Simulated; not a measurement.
# N on a InP(100) slab cut from the Fm-3m phase: a line through a two-coordinate scan

One line of a two-coordinate grid on N on a InP(100) slab cut from the Fm-3m phase (4 atoms of substrate and one adsorbate in a 1 × 1 cell): height of N5 above the plane of P4 is varied, at position of N5 along the diagonal of the surface cell, from above P4 = 2.77 Å.

Computed with an electronic-structure code (DFT PBE, scalar-relativistic, plane waves, PAW, unless a step's input says otherwise).

3 further runs of the same task are left out: 3 set aside as unsound or not needed.

### 1 Starting point

It takes space group P4mm (No. 99, tetragonal). The conventional cell has a = 3.918 Å, b = 3.918 Å, c = 19.790 Å, α = 90.00°, β = 90.00°, γ = 90.00°. In (site symmetry 4mm) is surrounded by 5 P at 2.77 to 2.79 Å. P (site symmetry 4mm) has 5 In at 2.63 to 2.77 Å as nearest neighbours. In (site symmetry 4mm) has 1 N at 1.92 Å and 5 P at 2.63 to 2.77 Å as nearest neighbours. P (site symmetry 4mm) is surrounded by 5 In at 2.77 to 2.79 Å. Around N (site symmetry 4mm) lie 1 In at 1.92 Å.

As a file:

```cif
data_structure
_symmetry_space_group_name_H-M 'P4mm'
_symmetry_Int_Tables_number 99
_cell_length_a 3.9177
_cell_length_b 3.9177
_cell_length_c 19.7899
_cell_angle_alpha 90.000
_cell_angle_beta 90.000
_cell_angle_gamma 90.000
_cell_volume 303.73
loop_
_atom_site_label
_atom_site_type_symbol
_atom_site_symmetry_multiplicity
_atom_site_Wyckoff_symbol
_atom_site_fract_x
_atom_site_fract_y
_atom_site_fract_z
_atom_site_occupancy
In1 In 1 b 0.50000 0.50000 0.20212 1
P1 P 1 a 0.00000 0.00000 0.20212 1
In2 In 1 a 0.00000 0.00000 0.33488 1
P2 P 1 b 0.50000 0.50000 0.34310 1
N1 N 1 a 0.00000 0.00000 0.43203 1
```

This is the geometry of the first run shown, built on a cell relaxed beforehand with the same method.

### 2 What is varied

Atoms count from 1 in the order of the input.

N is moved along a line over the surface and along the normal, above a rigid substrate.

First coordinate, position of N5 along the diagonal of the surface cell, from above P4: 8 values from 0.00 to 4.85 Å, periodic. Second coordinate, height of N5 above the plane of P4: 7 values from 1.01 to 3.73 Å.

Nothing else is relaxed. Points are written as (first, second).

### 3 The run at (2.77 Å, 1.76 Å)

The cell repeats along c, and a dipole correction in the vacuum removes the field between the copies.

input.yaml reads:

```yaml
crystal:
  lattice:
    - [3.9176518804, 0.0, 0.0]
    - [0.0, 3.9176518804, 0.0]
    - [0.0, 0.0, 19.7898755491]
  atoms:
    - { symbol: In, position: [0.5, 0.5, 0.2021235551] }
    - { symbol: P, position: [0.0, 0.0, 0.2021235551] }
    - { symbol: In, position: [0.0, 0.0, 0.3348781446] }
    - { symbol: P, position: [0.5, 0.5, 0.3430984461] }
    - { symbol: "N", position: [1.0, 1.0, 0.4320328103], spin: 3.0 }
basis:
  ecutwfc: 420
kpoints:
  mp_grid: { grid: [7, 7, 1] }
hamiltonian:
  xc: pbe
  pseudopotentials: { kind: paw, paw: { folder: soft_1 } }
scf:
  occupations: { method: gaussian, width: 0.1 }
output:
  forces: true
  eigenvalues: true
  populations: true
magnetization:
  spin_polarized: true
efield:
  axis: 3
  dipole_correction: true
  ramp_width: 0.04
```

Started as:

```bash
$ dft run input.yaml --threads 1 --pin off --max-ram 3072MiB --backend cpu --events-out ev --progress --plain --runs-dir out
```

The program printed, shortened:

```text
Warning: RAYON_NUM_THREADS=1 ignored (pool sized by the plan → 1); use --threads N
[...]
Pseudopotentials: kind: paw
Pseudopotential: In, paw, valence charge 13, recommended cutoff 420 eV (normal), <dir>
Pseudopotential: P, paw, valence charge 5, recommended cutoff 420 eV (normal), <dir>
Pseudopotential: N, paw, valence charge 5, recommended cutoff 420 eV (normal), <dir>
Functional definition: PBE
[...]
Crystal: 5 atoms, lattice volume = 303.735 Å³
Basis set: ecut = 420 eV, 5995 PW (Γ), exchange–correlation on 54×54×270 points (8 copies of the dense FFT grid, shifted against one another)
Bands: 27, of which v1, the nominal top of the filled ones, is band 21 counted from 1 (20 counted from 0)
Symmetry: 8 space group operations
k-points: 10 of 49
[...]
Starting moments: Σ|m| = 3 μB on 1 of 5 sites
[...]
SCF iter   1: F=—  HF=-13085.927690 eV  |F-HF|=—  |Δ(HF+E_count)|=         —  Δρ=2.55e-2 (↑1.11e-2 ↓2.55e-2)  dr2=6.29e0  dr2_m=5.20e-1  M=2.218 μB ∫|m|=2.319 μB  β_m=0.30  ethr=3.10e-3  p=-0.000 e·Å  D=-7.33e-7 V/Å  ΔV_dip=0.00 eV  dr2_dipole=1.56e0  V_vac-E_F(+/−)=6.57/6.57 eV  [...]
spin=Collinear: LDOS preconditioning applied to the charge; magnetization (m = ρ↑ − ρ↓) channel mixes plain (no charge-response kernel on spin).
[...]
spin-set hold released at iteration 8 (site moments contracting): the magnetisation degrees of freedom join the quasi-Newton model from the next iteration; the mixer history was flushed
[...]
SCF converged after 17 iterations
Magnetization: 1.9029 μB (21.4515 up, 19.5485 down)
Absolute magnetization: 2.4430 μB (∫|ρ↑−ρ↓|, with the PAW one-centre terms)
Spin contamination: 0.3795 ħ² per cell (⟨S²⟩ above its minimum at these occupations)
Per-site moments (μB) at R_I (Å): [(-0.026188334259098583, 1.1427067620206162), (-0.06250420592699737, 1.0837186819704536), (0.029854846559310155, 0.7931049815771838), (0.07724263470492283, 1.1446754223554716), (1.4123698196888734, 0.7931049815771838)]
Free energy (F): -13085.313981 eV
[...]
E sigma→0 (E₀):  -13085.303928 eV
Entropy (-TS):   -0.020106 eV (-4.021 meV/atom)
Fermi energy:    -1.319643 eV
Dipole field:    D = -0.142615 V/Å  (p = -0.239386 e·Å, saw-weighted, corrected)
Work function:   Φ+ = 7.1138 eV   Φ− = 4.2915 eV
Levels:          The Fermi level and band energies are counted from a zero that moves with the ramp; work functions are not
[...]
--- Forces (eV/Å), atoms counted from 1 ---
  atom   1  In     0.00000000     0.00000000     0.61264459
  atom   2  P     -0.00000000    -0.00000000    -0.22610746
  atom   3  In    -0.00000000     0.00000000    -3.61205704
  atom   4  P     -0.00000000     0.00000000    -0.39366099
  atom   5  N      0.00000000     0.00000000     3.61915318
[...]
--- Band table (eV; the first three rows and the last of 20) ---
[... band rows left out ...]
[...]
--- Löwdin populations: 5 sites ---
  site symbol       q [e]    m [muB]
     0     In     12.6915    -0.0511
     1      P      5.2480    -0.1011
     2     In     12.5364    -0.0476
     3      P      5.1246     0.0902
     4      N      5.2281     1.9986
  spilling = 0.004181 (of n_electrons = 41.000000)
```

Wall time 27 s (1 thread of Arm Neoverse V2, shared host); peak memory 0.48 GiB.

From the log: work function 7.11 eV (top face), 4.29 eV (bottom face); dipole along +c -0.239 e·Å per cell.

### 4 Grid point (2.77 Å, 2.13 Å)

input.yaml, as its differences from that of step 3:

```diff
@@ -10,3 +10,3 @@
     - { symbol: P, position: [0.5, 0.5, 0.3430984461] }
-    - { symbol: "N", position: [1.0, 1.0, 0.4320328103], spin: 3.0 }
+    - { symbol: "N", position: [1.0, 1.0, 0.4507292392], spin: 3.0 }
 basis:
```

Started as:

```bash
$ dft run input.yaml --threads 1 --pin off --max-ram 3072MiB --backend cpu --events-out ev --progress --plain --runs-dir out
```

The program printed, shortened:

```text
Warning: RAYON_NUM_THREADS=1 ignored (pool sized by the plan → 1); use --threads N
[...]
Pseudopotentials: kind: paw
Pseudopotential: In, paw, valence charge 13, recommended cutoff 420 eV (normal), <dir>
Pseudopotential: P, paw, valence charge 5, recommended cutoff 420 eV (normal), <dir>
Pseudopotential: N, paw, valence charge 5, recommended cutoff 420 eV (normal), <dir>
Functional definition: PBE
[...]
Crystal: 5 atoms, lattice volume = 303.735 Å³
Basis set: ecut = 420 eV, 5995 PW (Γ), exchange–correlation on 54×54×270 points (8 copies of the dense FFT grid, shifted against one another)
Bands: 27, of which v1, the nominal top of the filled ones, is band 21 counted from 1 (20 counted from 0)
Symmetry: 8 space group operations
k-points: 10 of 49
[...]
Starting moments: Σ|m| = 3 μB on 1 of 5 sites
[...]
Free energy (F): -13085.690820 eV
[...]
E sigma→0 (E₀):  -13085.682064 eV
Entropy (-TS):   -0.017512 eV (-3.502 meV/atom)
Fermi energy:    -1.108390 eV
Dipole field:    D = -0.113335 V/Å  (p = -0.190239 e·Å, saw-weighted, corrected)
Work function:   Φ+ = 6.5682 eV   Φ− = 4.3253 eV
Levels:          The Fermi level and band energies are counted from a zero that moves with the ramp; work functions are not
[...]
--- Forces (eV/Å), atoms counted from 1 ---
  atom   1  In     0.00000000    -0.00000000     0.69725079
  atom   2  P     -0.00000000     0.00000000    -0.41156744
  atom   3  In     0.00000000    -0.00000000     0.50286313
  atom   4  P     -0.00000000     0.00000000    -0.40109341
  atom   5  N     -0.00000000     0.00000000    -0.38738889
[...]
--- Band table (eV; the first three rows and the last of 20) ---
[...]
--- Löwdin populations: 5 sites ---
  site symbol       q [e]    m [muB]
     0     In     12.6696    -0.0101
     1      P      5.2649    -0.0381
     2     In     12.5957    -0.0811
     3      P      5.1869     0.1121
     4      N      5.1363     2.3990
  spilling = 0.003577 (of n_electrons = 41.000000)
```

Run time: 28 s. Hardware: 1 thread of Arm Neoverse V2, shared host; peak memory 0.48 GiB.

Read from this run: work function 6.57 eV (top face), 4.33 eV (bottom face); dipole along +c -0.190 e·Å per cell.

### 5 The run at (2.77 Å, 2.53 Å)

input.yaml, as its differences from that of step 4:

```diff
@@ -10,3 +10,3 @@
     - { symbol: P, position: [0.5, 0.5, 0.3430984461] }
-    - { symbol: "N", position: [1.0, 1.0, 0.4507292392], spin: 3.0 }
+    - { symbol: "N", position: [1.0, 1.0, 0.4709415947], spin: 3.0 }
 basis:
```

Started as:

```bash
$ dft run input.yaml --threads 1 --pin off --max-ram 3072MiB --backend cpu --events-out ev --progress --plain --runs-dir out
```

The program printed, shortened:

```text
Warning: RAYON_NUM_THREADS=1 ignored (pool sized by the plan → 1); use --threads N
[...]
Pseudopotentials: kind: paw
Pseudopotential: In, paw, valence charge 13, recommended cutoff 420 eV (normal), <dir>
Pseudopotential: P, paw, valence charge 5, recommended cutoff 420 eV (normal), <dir>
Pseudopotential: N, paw, valence charge 5, recommended cutoff 420 eV (normal), <dir>
Functional definition: PBE
[...]
Crystal: 5 atoms, lattice volume = 303.735 Å³
Basis set: ecut = 420 eV, 5995 PW (Γ), exchange–correlation on 54×54×270 points (8 copies of the dense FFT grid, shifted against one another)
Bands: 27, of which v1, the nominal top of the filled ones, is band 21 counted from 1 (20 counted from 0)
Symmetry: 8 space group operations
k-points: 10 of 49
[...]
Starting moments: Σ|m| = 3 μB on 1 of 5 sites
[...]
E sigma→0 (E₀):  -13085.434814 eV
Entropy (-TS):   -0.016498 eV (-3.300 meV/atom)
Fermi energy:    -0.912001 eV
Dipole field:    D = -0.082955 V/Å  (p = -0.139244 e·Å, saw-weighted, corrected)
Work function:   Φ+ = 6.0255 eV   Φ− = 4.3838 eV
Levels:          The Fermi level and band energies are counted from a zero that moves with the ramp; work functions are not
[...]
--- Forces (eV/Å), atoms counted from 1 ---
  atom   1  In     0.00000000     0.00000000     0.68919543
  atom   2  P     -0.00000000    -0.00000000    -0.53680536
  atom   3  In     0.00000000     0.00000000     0.65711237
  atom   4  P     -0.00000000    -0.00000000    -0.20745905
  atom   5  N     -0.00000000     0.00000000    -0.60206680
[...]
--- Band table (eV; the first three rows and the last of 20) ---
[... band rows left out ...]
[...]
--- Löwdin populations: 5 sites ---
  site symbol       q [e]    m [muB]
     0     In     12.6597     0.0254
     1      P      5.2748    -0.0677
     2     In     12.6334    -0.0975
     3      P      5.2303     0.0348
     4      N      5.0661     2.6984
  spilling = 0.003310 (of n_electrons = 41.000000)
```

Wall time 31 s (1 thread of Arm Neoverse V2, shared host); peak memory 0.48 GiB.

This gives work function 6.03 eV (top face), 4.38 eV (bottom face); dipole along +c -0.139 e·Å per cell.

### 6 Grid point (2.77 Å, 3.03 Å)

input.yaml, as its differences from that of step 5:

```diff
@@ -10,3 +10,3 @@
     - { symbol: P, position: [0.5, 0.5, 0.3430984461] }
-    - { symbol: "N", position: [1.0, 1.0, 0.4709415947], spin: 3.0 }
+    - { symbol: "N", position: [1.0, 1.0, 0.496207039], spin: 3.0 }
 basis:
```

Started as:

```bash
$ dft run input.yaml --threads 1 --pin off --max-ram 3072MiB --backend cpu --events-out ev --progress --plain --runs-dir out
```

The program printed, shortened:

```text
Warning: RAYON_NUM_THREADS=1 ignored (pool sized by the plan → 1); use --threads N
[...]
Pseudopotentials: kind: paw
Pseudopotential: In, paw, valence charge 13, recommended cutoff 420 eV (normal), <dir>
Pseudopotential: P, paw, valence charge 5, recommended cutoff 420 eV (normal), <dir>
Pseudopotential: N, paw, valence charge 5, recommended cutoff 420 eV (normal), <dir>
Functional definition: PBE
[...]
Crystal: 5 atoms, lattice volume = 303.735 Å³
Basis set: ecut = 420 eV, 5995 PW (Γ), exchange–correlation on 54×54×270 points (8 copies of the dense FFT grid, shifted against one another)
Bands: 27, of which v1, the nominal top of the filled ones, is band 21 counted from 1 (20 counted from 0)
Symmetry: 8 space group operations
k-points: 10 of 49
[...]
Starting moments: Σ|m| = 3 μB on 1 of 5 sites
[...]
E sigma→0 (E₀):  -13085.226670 eV
Entropy (-TS):   -0.020327 eV (-4.065 meV/atom)
Fermi energy:    -0.806403 eV
Dipole field:    D = -0.056431 V/Å  (p = -0.094722 e·Å, saw-weighted, corrected)
Work function:   Φ+ = 5.6261 eV   Φ− = 4.5093 eV
Levels:          The Fermi level and band energies are counted from a zero that moves with the ramp; work functions are not
[...]
--- Forces (eV/Å), atoms counted from 1 ---
  atom   1  In     0.00000000    -0.00000000     0.57925879
  atom   2  P     -0.00000000     0.00000000    -0.55529027
  atom   3  In     0.00000000    -0.00000000     0.27970678
  atom   4  P     -0.00000000     0.00000000    -0.05922030
  atom   5  N     -0.00000000    -0.00000000    -0.24446769
[...]
--- Band table (eV; the first three rows and the last of 20) ---
[... band rows left out ...]
[...]
--- Löwdin populations: 5 sites ---
  site symbol       q [e]    m [muB]
     0     In     12.6738     0.0248
     1      P      5.2633    -0.1025
     2     In     12.6618    -0.0682
     3      P      5.2431    -0.0524
     4      N      5.0249     2.8912
  spilling = 0.003243 (of n_electrons = 41.000000)
```

Wall time 30 s (1 thread of Arm Neoverse V2, shared host); peak memory 0.48 GiB.

From the log: work function 5.63 eV (top face), 4.51 eV (bottom face); dipole along +c -0.095 e·Å per cell.

### 7 The run at (2.77 Å, 3.73 Å)

input.yaml, as its differences from that of step 6:

```diff
@@ -10,3 +10,3 @@
     - { symbol: P, position: [0.5, 0.5, 0.3430984461] }
-    - { symbol: "N", position: [1.0, 1.0, 0.496207039], spin: 3.0 }
+    - { symbol: "N", position: [1.0, 1.0, 0.5315786612], spin: 3.0 }
 basis:
```

Started as:

```bash
$ dft run input.yaml --threads 1 --pin off --max-ram 3072MiB --backend cpu --events-out ev --progress --plain --runs-dir out
```

The program printed, shortened:

```text
Warning: RAYON_NUM_THREADS=1 ignored (pool sized by the plan → 1); use --threads N
[...]
Pseudopotentials: kind: paw
Pseudopotential: In, paw, valence charge 13, recommended cutoff 420 eV (normal), <dir>
Pseudopotential: P, paw, valence charge 5, recommended cutoff 420 eV (normal), <dir>
Pseudopotential: N, paw, valence charge 5, recommended cutoff 420 eV (normal), <dir>
Functional definition: PBE
[...]
Crystal: 5 atoms, lattice volume = 303.735 Å³
Basis set: ecut = 420 eV, 5995 PW (Γ), exchange–correlation on 54×54×270 points (8 copies of the dense FFT grid, shifted against one another)
Bands: 27, of which v1, the nominal top of the filled ones, is band 21 counted from 1 (20 counted from 0)
Symmetry: 8 space group operations
k-points: 10 of 49
[...]
Starting moments: Σ|m| = 3 μB on 1 of 5 sites
[...]
E sigma→0 (E₀):  -13085.135347 eV
Entropy (-TS):   -0.020870 eV (-4.174 meV/atom)
Fermi energy:    -0.678550 eV
Dipole field:    D = -0.034890 V/Å  (p = -0.058565 e·Å, saw-weighted, corrected)
Work function:   Φ+ = 5.2507 eV   Φ− = 4.5602 eV
Levels:          The Fermi level and band energies are counted from a zero that moves with the ramp; work functions are not
[...]
--- Forces (eV/Å), atoms counted from 1 ---
  atom   1  In     0.00000000     0.00000000     0.53623548
  atom   2  P     -0.00000000     0.00000000    -0.54413398
  atom   3  In     0.00000000     0.00000000     0.08451400
  atom   4  P     -0.00000000     0.00000000    -0.01536961
  atom   5  N     -0.00000000    -0.00000000    -0.06125977
[...]
--- Band table (eV; the first three rows and the last of 20) ---
[... band rows left out ...]
[...]
--- Löwdin populations: 5 sites ---
  site symbol       q [e]    m [muB]
     0     In     12.6778     0.0105
     1      P      5.2607    -0.0577
     2     In     12.6715    -0.0184
     3      P      5.2523    -0.0471
     4      N      5.0042     2.9732
  spilling = 0.003255 (of n_electrons = 41.000000)
```

It took 30 s on 1 thread of Arm Neoverse V2, shared host; peak memory 0.48 GiB.

Read from this run: work function 5.25 eV (top face), 4.56 eV (bottom face); dipole along +c -0.059 e·Å per cell.

### 8 What came out

| height of N5 above the plane of P4 (Å) | step | energy (eV) | slope (eV per Å) | magnetic moment (μB per cell) | work function of the top face (eV) | dipole moment (e·Å) |
| --- | --- | --- | --- | --- | --- | --- |
| 1.38 | – | 4.85 | −25.4 | 1.19 | 7.36 | −0.26 |
| 1.76 | 3 | 0.38 | −3.6 | 1.90 | 7.11 | −0.24 |
| 2.13 | 4 | 0.00 | 0.4 | 2.39 | 6.57 | −0.19 |
| 2.53 | 5 | 0.25 | 0.6 | 2.59 | 6.03 | −0.14 |
| 3.03 | 6 | 0.45 | 0.2 | 2.69 | 5.63 | −0.09 |
| 3.73 | 7 | 0.55 | 0.1 | 2.86 | 5.25 | −0.06 |

Energies count from the lowest point of the line. Rows without a step come from runs not printed here or follow by symmetry. Slopes come from the forces (and the stress, where the cell changes), not from differences of energies.

Along the line the energy is lowest at 2.13 Å. The highest point computed, at 1.38 Å, lies 4.85 eV above the lowest. This is one cut through a surface in two coordinates; the map's lowest point lies off it. Between some neighbouring points the energy changes steeply, from close contacts of the rigid frames or a change of state; the map doesn't tell which. The host is rigid and the atom is kept to this plane, so wells and barriers of the map are not those of diffusion.
